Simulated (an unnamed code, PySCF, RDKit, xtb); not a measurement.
# Solving SiSbNO, step by step, part 2 of 2

Given the formula SiSbNO and nothing else, which arrangement of the atoms is the most stable in the gas at 298.15 K, and what are its properties?

xtb, the unnamed code and PySCF; isolated molecules. The steps go on from the part before.

## Step 10: Energies at the top level

Each finalist gets a single point at CCSD(T)/def2-TZVPP.

c106, CCSD(T)/def2-TZVPP:

Contents of input.yaml:

```yaml
crystal:
  periodic: [false, false, false]
  atoms:
    - {symbol: "N", position_ang: [1.142359, 0.554277, -0.348520]}
    - {symbol: O, position_ang: [-1.084279, -0.542461, 0.430471]}
    - {symbol: Sb, position_ang: [0.570515, 0.113017, 1.449558]}
    - {symbol: Si, position_ang: [-0.263265, -0.351163, -1.082770]}
basis:
  gaussian:
    orbitals: def2-TZVPP
correlation:
  method: ccsd_t
  frozen_orbitals: {Si: 5, O: 1, Sb: 4, "N": 1}
```

Started as:

```sh
dft run input.yaml --threads 1 --pin off --max-ram 2610MiB --events-out events.jsonl --progress --plain --runs-dir runs
```

What it wrote (excerpt; [...] marks lines left out):

```text
Warning: RAYON_NUM_THREADS=1 ignored (pool sized by the plan → 1); use --threads N
Functional definition: HF
  name "HF"
[...]
1112 factors; integrals over basis functions are off by at most 8.1e-4 eV
[...]
mean field -17892.39128268 eV, -657.5332517403 hartree, gradient 2.2e-6 eV, S^2 0.000000; 2 other end points of the search recorded, 0 dependent functions left out; unrestricted orbitals would lower it
[...]
11 core orbitals not correlated: weight in the atoms' cores, before any rotation towards them, 1.000 or more for the frozen orbitals, at most 0.000 for the correlated occupied ones
reference -17892.39128268 eV, -657.5332517403 hartree; 15, 15 occupied and 128, 128 virtual orbitals, 1112 factors
second order -24.15748031 eV of doubles, -0.00000000 eV of singles
cycle   1  -22.47833667 eV  change     1.7e0 eV  update   1.8e-1
[...]
cycle  15  -23.59023393 eV  change    8.0e-6 eV  update   1.8e-5
perturbative correction -1.23716642 eV, -0.0454650272 hartree
Total energy: -17917.21868303 eV, -658.4456418744 hartree
```

It took 2.1 min on 1 thread of Intel Xeon at 2.50GHz (Skylake/Cascade Lake), shared host; peak memory 1.2 GiB.

## Step 11: c100b at CCSD(T)/def2-TZVPP

Contents of input.yaml:

```yaml
crystal:
  periodic: [false, false, false]
  atoms:
    - {symbol: "N", position_ang: [2.705109, -1.650787, 0.177483]}
    - {symbol: O, position_ang: [2.318233, 0.359947, -2.097761]}
    - {symbol: Sb, position_ang: [1.321821, -0.576293, -0.864661]}
    - {symbol: Si, position_ang: [3.811326, -2.468778, 0.967409]}
basis:
  gaussian:
    orbitals: def2-TZVPP
correlation:
  method: ccsd_t
  frozen_orbitals: {Si: 5, O: 1, Sb: 4, "N": 1}
```

Started as:

```sh
dft run input.yaml --threads 1 --pin off --max-ram 2610MiB --events-out events.jsonl --progress --plain --runs-dir runs
```

What it wrote (excerpt; [...] marks lines left out):

```text
Warning: RAYON_NUM_THREADS=1 ignored (pool sized by the plan → 1); use --threads N
[... 2 set-up lines as earlier in the session ...]
[...]
1115 factors; integrals over basis functions are off by at most 6.3e-4 eV
[...]
mean field -17891.83599957 eV, -657.5128454622 hartree, gradient 1.8e-6 eV, S^2 0.000000; 0 other end points of the search recorded, 0 dependent functions left out; unrestricted orbitals would lower it
11 core orbitals not correlated: weight in the atoms' cores, before any rotation towards them, 1.000 or more for the frozen orbitals, at most 0.000 for the correlated occupied ones
reference -17891.83599957 eV, -657.5128454622 hartree; 15, 15 occupied and 128, 128 virtual orbitals, 1115 factors
second order -24.30566013 eV of doubles, -0.00000000 eV of singles
cycle   1  -22.36534741 eV  change     1.9e0 eV  update   2.3e-1
[...]
cycle  14  -23.64567703 eV  change    2.7e-5 eV  update   1.0e-5
perturbative correction -1.28952129 eV, -0.0473890332 hartree
Total energy: -17916.77119789 eV, -658.4291970988 hartree
```

Wall time 2 min (1 thread of Intel Xeon at 2.50GHz (Skylake/Cascade Lake), shared host); peak memory 1.2 GiB.

For c106, c100b the log finds that unrestricted Hartree-Fock orbitals lie lower, a sign to watch the closed-shell reference there.

## Step 12: Putting it together

Energies in kcal/mol from c106; G adds the thermal terms to the CCSD(T)/def2-TZVPP energy. The columns left of the relaxed level are at the tight-binding geometries.

```
label                SMILES     spin  HF/STO-3G  r2SCAN-D4/def2-SVP  B3LYP-D3(BJ)/def2-SVP  HF/def2-TZVPP  MP2/def2-TZVPP  CCSD(T)/def2-TZVPP     G  share at equilibrium     T1
 c106  [N]1[Si]2[O][Sb]12 ‡  singlet        0.0                 0.0                    0.0            0.0             0.0                 0.0   0.0               100.0 %  0.022
c100b      [O]=[Sb][N]=[Si]  singlet       31.0                13.5                    5.2           12.8             9.4                10.3   9.6               < 0.1 %  0.029
c199b      [O][Si][N][Sb] ‡  triplet       40.4                 0.9                    7.0          -13.5            12.9                14.5  14.0               < 0.1 %  0.020
```

‡ marks the bonded skeleton alone, with all bonds drawn single: no Lewis structure was assigned that passes a check against the bond lengths.

Lowest found: c106, `[N]1[Si]2[O][Sb]12` ‡, a singlet of point group C1. Angles: N1–Sb3–O2 81.4°, Sb3–N1–Si4 91.9°, Sb3–O2–Si4 90.9°, N1–Si4–O2 93.9°.

```xyz
4

N     1.1424    0.5543   -0.3485
O    -1.0843   -0.5425    0.4305
Sb    0.5705    0.1130    1.4496
Si   -0.2633   -0.3512   -1.0828
```

‡ marks the bonded skeleton alone, with all bonds drawn single: no Lewis structure was assigned that passes a check against the bond lengths.

## Step 13: Density, orbitals and dipole (PBE0/def2-TZVPD)

Contents of input.yaml:

```yaml
crystal:
  periodic: [false, false, false]
  atoms:
    - {symbol: "N", position_ang: [1.142359, 0.554277, -0.348520]}
    - {symbol: O, position_ang: [-1.084279, -0.542461, 0.430471]}
    - {symbol: Sb, position_ang: [0.570515, 0.113017, 1.449558]}
    - {symbol: Si, position_ang: [-0.263265, -0.351163, -1.082770]}
basis:
  gaussian:
    orbitals: def2-TZVPD
hamiltonian:
  xc: pbe0
output: {forces: true, orbitals: {seedname: orbitals}}
```

Started as:

```sh
dft run input.yaml --threads 1 --pin off --max-ram 2610MiB --events-out events.jsonl --progress --plain --runs-dir runs
```

What it wrote (excerpt; [...] marks lines left out):

```text
Warning: RAYON_NUM_THREADS=1 ignored (pool sized by the plan → 1); use --threads N
Functional definition: PBE0
  name "PBE0"
[...]
1142 factors; their error is unknown
[...]
mean field -17946.27664122 eV, -659.5135021416 hartree, gradient 2.1e-5 eV, S^2 0.000000; 0 other end points of the search recorded, 0 dependent functions left out
[...]
reference -17946.27667232 eV, -659.5135032845 hartree; 26, 26 occupied and 150, 150 virtual orbitals, 1142 factors
Total energy: -17946.27667232 eV, -659.5135032845 hartree
Atom 0 at     1.142359     0.554277    -0.348520 Å, force    -0.501072    -0.432672     0.596568 eV/Å
Atom 1 at    -1.084279    -0.542461     0.430471 Å, force     0.784987     0.212269     0.060710 eV/Å
Atom 2 at     0.570515     0.113017     1.449558 Å, force    -0.589368    -0.113914    -1.752521 eV/Å
Atom 3 at    -0.263265    -0.351163    -1.082770 Å, force     0.305454     0.334316     1.095243 eV/Å
Dipole moment:     0.157670     0.057555     0.779861 e Å
```

It took 15 s on 1 thread of Intel Xeon at 2.50GHz (Skylake/Cascade Lake), shared host.

## Step 14: Frequencies after a tight-binding relaxation (GFN2-xTB)

Contents of start.xyz:

```xyz
4
c106
N      1.142359     0.554277    -0.348520
O     -1.084279    -0.542461     0.430471
Sb     0.570515     0.113017     1.449558
Si    -0.263265    -0.351163    -1.082770
```

Started as:

```sh
xtb start.xyz --gfn 2 --ohess tight
```

What it wrote (excerpt; [...] marks lines left out):

```text
* xtb version 6.7.1
[...]
          :  # basis functions                  28          :
[...]
          :  # electrons                        20          :
[...]
          :  Hamiltonian                  GFN2-xTB          :
[...]
          :  net charge                          0          :
          :  unpaired electrons                  0          :
[...]
   *** convergence criteria satisfied after 17 iterations ***
[...]
   *** GEOMETRY OPTIMIZATION CONVERGED AFTER 10 ITERATIONS ***
[...]
   *** convergence criteria satisfied after 3 iterations ***
[...]
         ::                     SUMMARY                     ::
         :::::::::::::::::::::::::::::::::::::::::::::::::::::
         :: total energy             -10.940598852389 Eh    ::
         :: gradient norm              0.000086990536 Eh/a0 ::
         :: HOMO-LUMO gap              1.082991329951 eV    ::
         ::.................................................::
         :: SCC energy               -10.969780171158 Eh    ::
         :: -> isotropic ES            0.081227344144 Eh    ::
         :: -> anisotropic ES         -0.003360239061 Eh    ::
         :: -> anisotropic XC         -0.004115623531 Eh    ::
         :: -> dispersion             -0.003601940233 Eh    ::
         :: repulsion energy           0.029181318769 Eh    ::
         :: add. restraining           0.000000000000 Eh    ::
         :: total charge              -0.000000000000 e     ::
         :::::::::::::::::::::::::::::::::::::::::::::::::::::
[...]
        10        2.0000           -0.3348661              -9.1122 (HOMO)
        11                         -0.2950669              -8.0292 (LUMO)
[...]
     #   Z          covCN         q      C6AA      α(0)
     1   7 N        1.657    -0.461    32.883     8.463
     2   8 O        1.546    -0.539    23.837     6.587
     3  51 Sb       2.474     0.464   358.542    36.250
     4  14 Si       2.437     0.536   174.399    28.841
[...]
molecular dipole:
                 x           y           z       tot (Debye)
 q only:        0.181       0.090       0.006
   full:        0.186       0.112       1.578       4.048
molecular quadrupole (traceless):
[...]
          | TOTAL ENERGY              -10.940598852388 Eh   |
          | TOTAL ENTHALPY            -10.928492936934 Eh   |
          | TOTAL FREE ENERGY         -10.963996151794 Eh   |
          | GRADIENT NORM               0.000086952367 Eh/α |
[...]
```

## Step 15: Electronic excitations (TD-CAM-B3LYP/def2-SVPD)

An in-house driver calls PySCF's response routines at TD-CAM-B3LYP/def2-SVPD; it has no typed input.

What it wrote:

```text
coarse grid: 24744 points
cycle   1  E = -656.7526000183  dE = -2.287e+01  |g| = 2.969e+00  |ddm| = 1.134e+01
cycle   2  E = -647.6669552533  dE =  9.086e+00  |g| = 6.326e+00  |ddm| = 1.022e+01
cycle   3  E = -659.1409044471  dE = -1.147e+01  |g| = 1.066e+00  |ddm| = 5.639e+00
cycle   4  E = -659.1057970292  dE =  3.511e-02  |g| = 1.270e+00  |ddm| = 2.246e+00
cycle   5  E = -659.4386462722  dE = -3.328e-01  |g| = 1.304e-01  |ddm| = 1.122e+00
cycle   6  E = -659.4430387920  dE = -4.393e-03  |g| = 1.216e-01  |ddm| = 3.300e-01
cycle   7  E = -659.4463119405  dE = -3.273e-03  |g| = 5.648e-02  |ddm| = 1.692e-01
cycle   8  E = -659.4472595647  dE = -9.476e-04  |g| = 1.275e-02  |ddm| = 6.864e-02
cycle   9  E = -659.4474116932  dE = -1.521e-04  |g| = 6.447e-03  |ddm| = 4.207e-02
cycle  10  E = -659.4474462628  dE = -3.457e-05  |g| = 1.507e-03  |ddm| = 2.324e-02
cycle  11  E = -659.4474482147  dE = -1.952e-06  |g| = 3.679e-04  |ddm| = 5.250e-03
final grid: 48176 points
cycle  12  E = -659.4474593888  dE = -1.428e-07  |g| = 3.565e-04  |ddm| = 1.395e-03
cycle  13  E = -659.4474593529  dE =  3.587e-08  |g| = 6.832e-04  |ddm| = 1.129e-03
cycle  14  E = -659.4474594635  dE = -1.106e-07  |g| = 9.819e-05  |ddm| = 7.303e-04
cycle  15  E = -659.4474594692  dE = -5.630e-09  |g| = 1.042e-04  |ddm| = 2.041e-04
cycle  16  E = -659.4474594762  dE = -6.994e-09  |g| = 3.065e-05  |ddm| = 2.819e-04
cycle  17  E = -659.4474594772  dE = -1.085e-09  |g| = 5.240e-06  |ddm| = 1.450e-04
cycle  18  E = -659.4474594773  dE = -4.104e-11  |g| = 2.125e-06  |ddm| = 2.355e-05
converged SCF energy = -659.4474594773

Static polarisability (au): isotropic 72.154, principal 56.654 63.356 96.451

Singlet excitations
state   eV       nm        f      main configurations
  1   1.6735    740.9   0.00657   H->L 0.94
  2   2.2576    549.2   0.00275   H-1->L 0.75, H-2->L 0.20
  3   3.0614    405.0   0.02180   H-2->L 0.76, H-1->L 0.18
  4   3.6477    339.9   0.00055   H->L+1 0.96
  5   4.1632    297.8   0.00003   H-1->L+1 0.88
  6   4.4047    281.5   0.02897   H->L+2 0.81, H-1->L+1 0.08
  7   4.5642    271.6   0.00823   H-2->L+1 0.89
  8   4.9423    250.9   0.00637   H-3->L 0.81

Triplet excitations (Tamm-Dancoff, eV): 1.2250 1.5831 1.9869
```

The roots found:

```
excited state  energy (eV)  strength
            1        1.673    0.0066
            2        2.258    0.0027
            3        3.061    0.0218
            4        3.648    0.0006
            5        4.163    0.0000
            6        4.405    0.0290
            7        4.564    0.0082
            8        4.942    0.0064
```

## Step 16: The cation at the same geometry (PBE0/def2-TZVPD)

Changes to input.yaml since step 13:

```diff
@@ -10,4 +10,7 @@
     orbitals: def2-TZVPD
+total_charge: 1
 hamiltonian:
-  xc: pbe0
-output: {forces: true, orbitals: {seedname: orbitals}}
+  xc: {name: PBE0}
+magnetization:
+  spin_polarized: true
+  initial_magnetization: 1
```

Started as:

```sh
dft run input.yaml --threads 1 --pin off --max-ram 2610MiB --events-out events.jsonl --progress --plain --runs-dir runs
```

What it wrote:

```text
Warning: RAYON_NUM_THREADS=1 ignored (pool sized by the plan → 1); use --threads N
[... 2 set-up lines as earlier in the session ...]
  parameter a = 0.25
  parameter kappa = 0.804
  parameter beta = 0.06672455060314922
  exchange = (1 - a)*pbe_x(kappa = kappa, mu = beta*pi^2/3) + a*exact_x
  correlation = pbe_c(beta = beta)
1142 factors; their error is unknown
mean field evaluation 1: about -17904.5655 eV, gradient 9.2e1 eV
mean field evaluation 2: about -17707.9410 eV, gradient 1.8e2 eV
mean field evaluation 4: about -17930.4456 eV, gradient 4.2e1 eV
mean field evaluation 8: about -17937.7088 eV, gradient 5.4e-1 eV
mean field evaluation 16: about -17937.8870 eV, gradient 2.1e-2 eV
mean field evaluation 32: about -17937.8871 eV, gradient 4.6e-5 eV
mean field -17937.88708129 eV, -659.2051915009 hartree, gradient 3.5e-5 eV, S^2 0.762241; 6 other end points of the search recorded, 0 dependent functions left out
reference -17937.88711651 eV, -659.2051927952 hartree; 26, 25 occupied and 150, 151 virtual orbitals, 1142 factors
Total energy: -17937.88711651 eV, -659.2051927952 hartree
```

Run time: 48 s. Hardware: 1 thread of Intel Xeon at 2.50GHz (Skylake/Cascade Lake), shared host; peak memory 0.49 GiB.

Difference from the parent: 8.39 eV.

## Step 17: The anion at the same geometry (PBE0/def2-TZVPD)

Contents of input.yaml:

```yaml
crystal:
  periodic: [false, false, false]
  atoms:
    - {symbol: N, position_ang: [1.142359, 0.554277, -0.348520]}
    - {symbol: O, position_ang: [-1.084279, -0.542461, 0.430471]}
    - {symbol: Sb, position_ang: [0.570515, 0.113017, 1.449558]}
    - {symbol: Si, position_ang: [-0.263265, -0.351163, -1.082770]}
basis:
  gaussian:
    orbitals: def2-TZVPD
total_charge: -1
magnetization:
  spin_polarized: true
  initial_magnetization: 1
hamiltonian:
  xc: pbe0
scf:
  lower_state_search: off
```

Started as:

```sh
dft run input.yaml --threads 1 --pin off --max-ram 2610MiB --events-out events.jsonl --progress --plain --runs-dir runs
```

What it wrote (excerpt; [...] marks lines left out):

```text
Warning: RAYON_NUM_THREADS=1 ignored (pool sized by the plan → 1); use --threads N
[... 2 set-up lines as earlier in the session ...]
[...]
1142 factors; their error is unknown
[...]
mean field -17948.19771526 eV, -659.5841003104 hartree, gradient 9.4e-6 eV, S^2 0.755519; 0 other end points of the search recorded, 0 dependent functions left out
reference -17948.19774197 eV, -659.5841012919 hartree; 27, 26 occupied and 149, 150 virtual orbitals, 1142 factors
Total energy: -17948.19774197 eV, -659.5841012919 hartree
Checks for a lower state left out: stability, starts, cluster_reference, orbital_swaps, neighbouring_geometries, increment
```

Run time: 18 s. Hardware: 1 thread of Intel Xeon at 2.50GHz (Skylake/Cascade Lake), shared host.

Parent less the species with the added electron: 1.92 eV.

## Step 18: The triplet at the same geometry (PBE0/def2-TZVPD)

Contents of input.yaml:

```yaml
basis:
  gaussian:
    orbitals: def2-TZVPD
crystal:
  periodic: [false, false, false]
  atoms:
    - {symbol: "N", position_ang: [1.142359, 0.554277, -0.348520]}
    - {symbol: O, position_ang: [-1.084279, -0.542461, 0.430471]}
    - {symbol: Sb, position_ang: [0.570515, 0.113017, 1.449558]}
    - {symbol: Si, position_ang: [-0.263265, -0.351163, -1.082770]}
magnetization:
  spin_polarized: true
  initial_magnetization: 2
hamiltonian:
  xc: pbe0
```

Started as:

```sh
dft run input.yaml --threads 1 --pin off --max-ram 2610MiB --events-out events.jsonl --progress --plain --runs-dir runs
```

What it wrote (excerpt; [...] marks lines left out):

```text
Warning: RAYON_NUM_THREADS=1 ignored (pool sized by the plan → 1); use --threads N
[... 7 set-up lines as earlier in the session ...]
1142 factors; their error is unknown
mean field evaluation 1: about -17929.0626 eV, gradient 6.2e1 eV
mean field evaluation 2: about -17807.1890 eV, gradient 1.4e2 eV
mean field evaluation 4: about -17941.1668 eV, gradient 3.0e1 eV
mean field evaluation 8: about -17944.9967 eV, gradient 4.1e-1 eV
mean field evaluation 16: about -17945.1748 eV, gradient 2.4e-2 eV
mean field evaluation 32: about -17945.1749 eV, gradient 8.5e-5 eV
mean field -17945.17485930 eV, -659.4730124029 hartree, gradient 1.1e-5 eV, S^2 2.014433; 6 other end points of the search recorded, 0 dependent functions left out
reference -17945.17489047 eV, -659.4730135482 hartree; 27, 25 occupied and 149, 151 virtual orbitals, 1142 factors
Total energy: -17945.17489047 eV, -659.4730135482 hartree
```

It took 56 s on 1 thread of Intel Xeon at 2.50GHz (Skylake/Cascade Lake), shared host; peak memory 0.49 GiB.

It lies 1.10 eV above the singlet.

## Step 19: Stability of the closed-shell solution (PBE0/def2-SVP)

Contents of run.py:

```python
from pyscf import gto, dft

system = gto.M(
    atom='N 1.142359 0.554277 -0.348520; O -1.084279 -0.542461 0.430471; Sb 0.570515 0.113017 1.449558; Si -0.263265 -0.351163 -1.082770',
    spin=0,
    max_memory=1860,
    verbose=3,
    ecp={'Sb': 'def2-svp'},
    basis='def2-svp',
    charge=0,
)

myscf = dft.RKS(system, xc='pbe0')
myscf = myscf.density_fit(auxbasis='def2-universal-jkfit')
myscf.grids.level = 3
myscf.max_cycle = 100
myscf.kernel()
if not myscf.converged:
    myscf = myscf.newton().run(myscf.mo_coeff, myscf.mo_occ)

e_tot = myscf.e_tot
print(f'total energy: {e_tot:.8f} hartree')
mo_i, mo_e, stable_i, stable_e = myscf.stability(internal=True, external=True, return_status=True)
print('stable: internal', stable_i, 'external', stable_e)
```

Started as:

```sh
OMP_NUM_THREADS=1 python run.py
```

What it wrote:

```text
converged SCF energy = -659.223442213591
total energy: -659.22344221 hartree
<class 'pyscf.df.df_jk.DFRKS'> wavefunction is stable in the internal stability analysis
<class 'pyscf.df.df_jk.DFRKS'> wavefunction is stable in the real -> complex stability analysis
<class 'pyscf.df.df_jk.DFRKS'> wavefunction is stable in the RHF/RKS -> UHF/UKS stability analysis
stable: internal True external True
```

## Step 20: Outcome

What follows sums up all 2 parts.

| quantity | value |
| --- | --- |
| lowest structure found | [N]1[Si]2[O][Sb]12 ‡, singlet, C1 |
| next finalist | [O]=[Sb][N]=[Si], singlet, 9.6 kcal/mol higher in G |
| share at equilibrium, among the finalists | 100.0 % |
| funnel | 44 starts, 21 minima at GFN2-xTB, 12 screening runs, 1 rescued, 6 relaxed, 3 ranked |
| harmonic wavenumbers, lowest and highest (B3LYP-D3(BJ)/def2-SVP) | 121 and 746 cm⁻¹ |
| rotational constants, same geometry | 0.3303, 0.08724, 0.06937 cm⁻¹ |
| dipole moment (PBE0/def2-TZVPD) | 3.83 D |
| HOMO energy (PBE0/def2-TZVPD) | -6.47 eV |
| LUMO energy (PBE0/def2-TZVPD) | -3.71 eV |
| HOMO–LUMO gap (PBE0/def2-TZVPD) | 2.75 eV |
| lowest excitation (TD-CAM-B3LYP/def2-SVPD) | 1.67 eV (f = 0.007) |
| strongest of the states computed, same level | 4.40 eV (f = 0.029) |
| lowest triplet excitation, same level, Tamm-Dancoff | 1.23 eV |
| vertical ionisation energy | 8.39 eV |
| vertical electron affinity | 1.92 eV |
| vertical triplet less singlet | +1.10 eV |

**Reading.** The lowest structure found is `[N]1[Si]2[O][Sb]12` ‡. It came from a random start; the drawn patterns missed it. Among the finalists first place is clear (9.6 kcal/mol); structures outside the list aren't covered. HF/STO-3G, r2SCAN-D4/def2-SVP, B3LYP-D3(BJ)/def2-SVP and MP2/def2-TZVPP already put its bonding pattern lowest among the structures in one piece; HF/def2-TZVPP favours the triplet [O][Si][N][Sb] ‡. A large T1 diagnostic among the finalists warns that one reference determinant may not suffice. It concerns: the winner; the finalist [O]=[Sb][N]=[Si] (singlet). Spin-orbit coupling, which matters for elements this heavy, is left out. Lowest found is not proven lowest: the search is finite, and each finalist counts with one conformer. The lowest isomer need not be the one that is made and kept in a bottle, which depends on barriers.

‡ marks the bonded skeleton alone, with all bonds drawn single: no Lewis structure was assigned that passes a check against the bond lengths.
